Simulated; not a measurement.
# Zr2Al3N5: what a guessed cell relaxes into

Where does this trial cell of Zr2Al3N5 go when cell and atoms are let free?

Program: an electronic-structure code. Level of theory: DFT PBE, scalar-relativistic, plane waves, PAW. These are calculated values, not measurements.

### 1 The starting structure

The structure is trigonal, space group R-3m (No. 166). The conventional cell has a = 3.343 Å, b = 3.343 Å, c = 40.945 Å, α = 90.00°, β = 90.00°, γ = 120.00°. Around Zr (site symmetry 3m) lie 6 N at 2.36 Å. Al (site symmetry -3m) has 6 N at 2.36 Å in its first shell of neighbours. Al (site symmetry 3m) has 6 N at 2.36 Å in its first shell of neighbours. Around N (site symmetry 3m) lie 3 Zr at 2.36 Å and 3 Al at 2.36 Å. N (site symmetry -3m) is surrounded by 6 Al at 2.36 Å.

As a file:

```
Zr Al N
1.0
     1.67159    0.96509   13.64848
    -1.67159    0.96509   13.64848
     0.00000   -1.93019   13.64848
Zr Al N
2 3 5
Direct
  0.60000 0.60000 0.60000
  0.40000 0.40000 0.40000
  0.00000 0.00000 0.00000
  0.20000 0.20000 0.20000
  0.80000 0.80000 0.80000
  0.30000 0.30000 0.30000
  0.90000 0.90000 0.90000
  0.50000 0.50000 0.50000
  0.10000 0.10000 0.10000
  0.70000 0.70000 0.70000
```

The start is an ordering of an alloy on its end members' structure types: elements ordered on the sites of the ZrN type, Zr/Al on Zr (R-3m, No. 166).

### 2 Probe: one point on a coarse mesh

input.yaml reads:

```yaml
crystal:
  lattice:
    - [1.67159068, 0.96509333, 13.64848079]
    - [-1.67159068, 0.96509333, 13.64848079]
    - [0.0, -1.93018666, 13.64848079]
  atoms:
    - { symbol: Zr, position: [0.6, 0.6, 0.6] }
    - { symbol: Zr, position: [0.4, 0.4, 0.4] }
    - { symbol: Al, position: [0.0, 0.0, 0.0] }
    - { symbol: Al, position: [0.2, 0.2, 0.2] }
    - { symbol: Al, position: [0.8, 0.8, 0.8] }
    - { symbol: "N", position: [0.3, 0.3, 0.3] }
    - { symbol: "N", position: [0.9, 0.9, 0.9] }
    - { symbol: "N", position: [0.5, 0.5, 0.5] }
    - { symbol: "N", position: [0.1, 0.1, 0.1] }
    - { symbol: "N", position: [0.7, 0.7, 0.7] }
basis:
  ecutwfc: 420
kpoints:
  mp_grid: { grid: [6, 6, 6] }
hamiltonian:
  xc: pbe
scf:
  occupations: { method: gaussian, width: 0.1 }
  lower_state_search: "off"
output:
  forces: true
  stress: true
  eigenvalues: true
```

The run is started by

```
> dft run input.yaml --threads 4 --pin off --max-ram 8192MiB --backend cpu --events-out ev --progress --plain --runs-dir out
```

Output, shortened:

```text
[...]
SCF converged after 9 iterations
Free energy (F): -11907.259938 eV
[...]
E sigma→0 (E₀):  -11907.251811 eV
Entropy (-TS):   -0.016254 eV (-1.625 meV/atom)
Fermi energy:    11.255457 eV
[...]
--- Forces (eV/Å), atoms counted from 1 ---
  atom   1  Zr    -0.00000000     0.00000000    -0.13552920
  atom   2  Zr    -0.00000000    -0.00000000     0.13552920
  atom   3  Al    -0.00000000    -0.00000000     0.00000000
  atom   4  Al     0.00000000    -0.00000000    -0.43787572
  atom   5  Al     0.00000000     0.00000000     0.43787572
  atom   6  N      0.00000000    -0.00000000     1.25387919
  atom   7  N      0.00000000     0.00000000    -1.21923644
  atom   8  N      0.00000000     0.00000000    -0.00000000
[...]
--- Stress (GPa, compression-positive) ---
      -34.350486       0.000000       0.000000
        0.000000     -34.350486      -0.000000
        0.000000      -0.000000     -27.772384
  P = ⅓ Tr σ = -32.1578 GPa (-321.578 kbar)
--- Band table (eV; the first three rows and the last of 32) ---
[...]
```

It took 1.2 s on 4 threads of AMD EPYC 9R45 (Zen 5), shared host; peak memory 0.61 GiB.

The probe gives pressure -32.2 GPa, largest force 1.25 eV/Å, gap on this mesh none (metal). A cheap, loose relaxation comes first.

(Continued in part 2 of 4.)
